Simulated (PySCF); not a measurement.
**CH₁₀GeOSi₂: a tour of settings**

Which settings matter for CH₁₀GeOSi₂ (`CO[Si@H]([SiH3])[GeH3]`)?

Programs: PySCF 2.14.0, with density-fitted response routines of our own. Each step states its level of theory. These are calculated values for one molecule, in the gas phase or a continuum, unless marked as measured. Atoms are numbered from 0 throughout.

1 further run of the same task is left out (set aside as unsound or not needed).

### Step 1. Starting geometry

15 atoms, charge 0, multiplicity 1; geometry from: GFN2-xTB.

Bonds of the start (Å): C0–O1 1.39, O1–Si2 1.63, Si2–Si3 2.30, Si2–Ge4 2.36, C0–H5 1.10, C0–H6 1.09, C0–H7 1.09, Si2–H8 1.48, Si3–H9 1.47, Si3–H10 1.46, Si3–H11 1.47, Ge4–H12 1.50, Ge4–H13 1.51, Ge4–H14 1.51.

### Step 2. Shielding tensors: PBE0/pcSseg-1

Job settings and geometry (Å):

```
{"job": {"kind": "nmr", "xc": "PBE0", "basis": "pcSseg-1"}, "charge": 0, "multiplicity": 1}
C     -0.519908     2.286412    -0.101322
O      0.462843     1.303246    -0.032710
Si     0.288531    -0.216394     0.526289
Si     2.276903    -1.166209    -0.147767
Ge    -1.695795    -1.151762    -0.346473
H     -1.403178     1.912459    -0.631118
H     -0.822025     2.603799     0.899965
H     -0.112502     3.141311    -0.641357
H      0.051831    -0.156876     1.985554
H      2.350601    -2.518953     0.412915
H      3.472894    -0.454837     0.307625
H      2.402151    -1.313437    -1.601953
H     -1.939806    -2.589413     0.003100
H     -2.998826    -0.506148     0.055846
H     -1.818126    -1.165209    -1.847230
```

With the program's defaults for keys left out, this is: GIAO PBE0/pcSseg-1 NMR shielding, non-relativistic, gas phase.

Started as:

```sh
OMP_NUM_THREADS=1 python probes_run.py task.json out
```

The driver reads the jobs from task.json and runs them one after another.

Log:

```text
coarse grid: 55320 points
cycle   1  E = -2774.3346377668  dE = -4.155e-01  |g| = 1.037e+00  |ddm| = 3.464e+00
cycle   2  E = -2774.1554235470  dE =  1.792e-01  |g| = 1.375e+00  |ddm| = 1.880e+00
cycle   3  E = -2774.4322424268  dE = -2.768e-01  |g| = 2.499e-01  |ddm| = 1.538e+00
cycle   4  E = -2774.4428197527  dE = -1.058e-02  |g| = 6.225e-02  |ddm| = 2.310e-01
cycle   5  E = -2774.4431692116  dE = -3.495e-04  |g| = 1.066e-02  |ddm| = 4.716e-02
cycle   6  E = -2774.4431871772  dE = -1.797e-05  |g| = 1.744e-03  |ddm| = 1.281e-02
cycle   7  E = -2774.4431880581  dE = -8.809e-07  |g| = 4.725e-04  |ddm| = 2.881e-03
final grid: 113032 points
cycle   8  E = -2774.4431513797  dE = -3.316e-08  |g| = 4.675e-04  |ddm| = 1.612e-03
cycle   9  E = -2774.4431513702  dE =  9.433e-09  |g| = 5.165e-04  |ddm| = 1.026e-03
cycle  10  E = -2774.4431514368  dE = -6.656e-08  |g| = 7.225e-05  |ddm| = 5.485e-04
cycle  11  E = -2774.4431514377  dE = -9.145e-10  |g| = 8.416e-06  |ddm| = 5.778e-05
converged SCF energy = -2774.4431514377

GIAO shielding tensors (ppm)
atom      isotropic    diamagn.    paramagn.     s11        s22        s33       span
  0 C      130.131     243.944    -113.812    101.335    105.587    183.472     82.138
  1 O      348.936     398.765     -49.829    288.950    367.874    389.984    101.034
  2 Si     355.690     880.143    -524.453    263.474    324.490    479.106    215.632
  3 Si     464.225     880.120    -415.896    441.791    469.979    480.904     39.114
  4 Ge    1731.133    2759.250   -1028.117   1688.416   1736.175   1768.810     80.394
  5 H       28.285      30.242      -1.957     23.291     28.198     33.366     10.075
  6 H       28.177      28.737      -0.560     24.635     25.130     34.766     10.131
  7 H       27.752      28.089      -0.337     23.227     25.334     34.695     11.467
  8 H       25.706      29.265      -3.559     22.562     24.589     29.968      7.407
  9 H       28.492      28.893      -0.401     25.078     26.405     33.994      8.916
 10 H       28.053      28.860      -0.807     24.576     25.653     33.929      9.353
 11 H       28.124      29.348      -1.224     24.714     26.591     33.066      8.352
 12 H       28.849      30.093      -1.244     22.528     23.078     40.943     18.415
 13 H       28.188      30.228      -2.040     21.721     22.935     39.909     18.188
 14 H       28.552      30.630      -2.078     22.257     22.990     40.409     18.151
```

Wall time 64 s (1 thread, shared host).

Shifts follow as δ = σ(reference) − σ, with reference shieldings (ppm) from runs at the same level and on the same kind of geometry: ¹H TMS 31.72, ¹³C TMS 186.9, ²⁹Si TMS 349.2, ¹⁷O H2O 336.1, ⁷³Ge GeMe4 1331. The references are single molecules in the gas phase, so shifts against H2O, NH3, PH3, H3PO4 or CFCl3 are not on the usual liquid scales and can be off by tens of ppm. Atoms listed in one row are averaged.

```
        atoms                                environment  σ (ppm)  δ (ppm)
           C0                  methyl carbon bonded to O    130.1     56.8
           H8  hydrogen on a silicon bonded to Ge, O, Si    25.71     6.01
   H5, H6, H7    hydrogen on a methyl carbon bonded to O    28.07     3.65
 H9, H10, H11         hydrogen on a silicon bonded to Si    28.22     3.49
H12, H13, H14       hydrogen on a germanium bonded to Si    28.53     3.19
           O1                     oxygen bonded to C, Si    348.9    -12.9
          Si2             silicon bonded to Ge, O, Si, H    355.7     -6.5
          Si3                  silicon bonded to Si, 3 H    464.2   -115.1
          Ge4                germanium bonded to Si, 3 H     1731     -400
```

The run also stored atomic charges by several schemes (e):

```
atoms  Mulliken    IAO  Hirshfeld  ESP fit
   C0     -0.02  -0.19      -0.03    -0.21
   O1     -0.64  -0.64      -0.23    -0.30
  Si2      0.62   0.63       0.26     0.35
  Si3      0.19   0.29       0.22     0.11
  Ge4     -0.26   0.11       0.17     0.05
```

Mayer bond orders: C0–O1 0.90, O1–Si2 0.95, Si2–Si3 0.92, Si2–Ge4 0.84.

### Step 3. Excited states and response: PBE0/def2-SVPD

Settings changed since step 2:

```diff
@@ -1,2 +1,2 @@
-{"job": {"kind": "nmr", "xc": "PBE0", "basis": "pcSseg-1"}, "charge": 0, "multiplicity": 1}
+{"job": {"kind": "uv", "xc": "PBE0", "basis": "def2-SVPD", "nstates": 6, "ntriplets": 2}, "charge": 0, "multiplicity": 1}
 C     -0.519908     2.286412    -0.101322
```

With the program's defaults for keys left out, this is: TDDFT PBE0/def2-SVPD, vertical, gas phase, core orbitals frozen in the response.

Log:

```text
coarse grid: 55320 points
cycle   1  E = -2774.0955252180  dE = -3.725e-01  |g| = 6.887e-01  |ddm| = 4.573e+00
cycle   2  E = -2773.9311755774  dE =  1.643e-01  |g| = 1.140e+00  |ddm| = 1.626e+00
cycle   3  E = -2774.1746831705  dE = -2.435e-01  |g| = 1.144e-01  |ddm| = 1.129e+00
cycle   4  E = -2774.1767686483  dE = -2.085e-03  |g| = 3.631e-02  |ddm| = 1.388e-01
cycle   5  E = -2774.1769210566  dE = -1.524e-04  |g| = 5.591e-03  |ddm| = 4.171e-02
cycle   6  E = -2774.1769278924  dE = -6.836e-06  |g| = 9.871e-04  |ddm| = 1.153e-02
final grid: 113032 points
cycle   7  E = -2774.1768513569  dE = -1.334e-07  |g| = 1.059e-03  |ddm| = 9.146e-03
cycle   8  E = -2774.1768513002  dE =  5.665e-08  |g| = 1.291e-03  |ddm| = 3.680e-03
cycle   9  E = -2774.1768516638  dE = -3.636e-07  |g| = 1.939e-04  |ddm| = 1.701e-03
cycle  10  E = -2774.1768516714  dE = -7.571e-09  |g| = 3.401e-05  |ddm| = 2.248e-04
cycle  11  E = -2774.1768516716  dE = -2.310e-10  |g| = 3.189e-06  |ddm| = 4.190e-05
converged SCF energy = -2774.1768516716

Static polarisability (au): isotropic 107.968, principal 91.391 105.409 127.103

Singlet excitations
state   eV       nm        f      main configurations
  1   5.8218    213.0   0.04050   H->L 0.91
  2   6.1881    200.4   0.04029   H-1->L 0.91
  3   6.5552    189.1   0.11674   H->L+1 0.90
  4   6.8540    180.9   0.00869   H-1->L+1 0.75, H->L+2 0.18
  5   7.0717    175.3   0.01962   H->L+2 0.68, H-1->L+1 0.16
  6   7.2373    171.3   0.00900   H->L+3 0.81, H-3->L 0.09

Triplet excitations (Tamm-Dancoff, eV): 5.1899 5.6420
```

Wall time 76 s (1 thread, shared host).

Frontier orbitals and where they lie:

```
orbital     eV                         atoms
 HOMO−3  -9.34   Ge4 24 %, O1 20 %, H12 16 %
 HOMO−2  -9.24   Ge4 29 %, H14 18 %, O1 14 %
 HOMO−1  -8.20   O1 30 %, Si2 20 %, Si3 17 %
   HOMO  -7.81   O1 25 %, Ge4 24 %, Si2 21 %
   LUMO  -0.76  Si2 29 %, Si3 19 %, Ge4 18 %
 LUMO+1  -0.16  Si2 24 %, Si3 21 %, Ge4 17 %
 LUMO+2   0.34  Si2 22 %, Ge4 20 %, Si3 20 %
```

With each of the 6 states as a Gaussian band of 0.4 eV half-width at 1/e, the curve within the window shown has maxima at 190 nm (ε 5,900) L/(mol cm). Beyond the last state computed it falls off for lack of states. The curve at chosen wavelengths:

nm, ε (L/mol/cm) and a bar:
```
      164        443 #
      167        816 ###
      170       1289 ######
      173       1857 #########
      176       2563 ############
      178       3132 ###############
      181       4095 ####################
      184       5026 #########################
      187       5681 #############################
      190       5897 ##############################
      193       5681 #############################
      196       5180 ##########################
      199       4577 #######################
      201       4187 #####################
      204       3668 ##################
      207       3226 ################
      210       2828 ##############
      213       2441 ############
      216       2047 ##########
      219       1652 ########
      222       1276 ######
      224       1047 ####
      227        748 ###
      230        510 ##
      233        332 #
      236        208
```

Ground-state properties from the same run:

```
           property  computed
  dipole moment (D)      1.00
polarisability (Å³)     16.00
 HOMO–LUMO gap (eV)      7.05
      −ε(HOMO) (eV)      7.81
```

(Continued in part 2 of 2.)
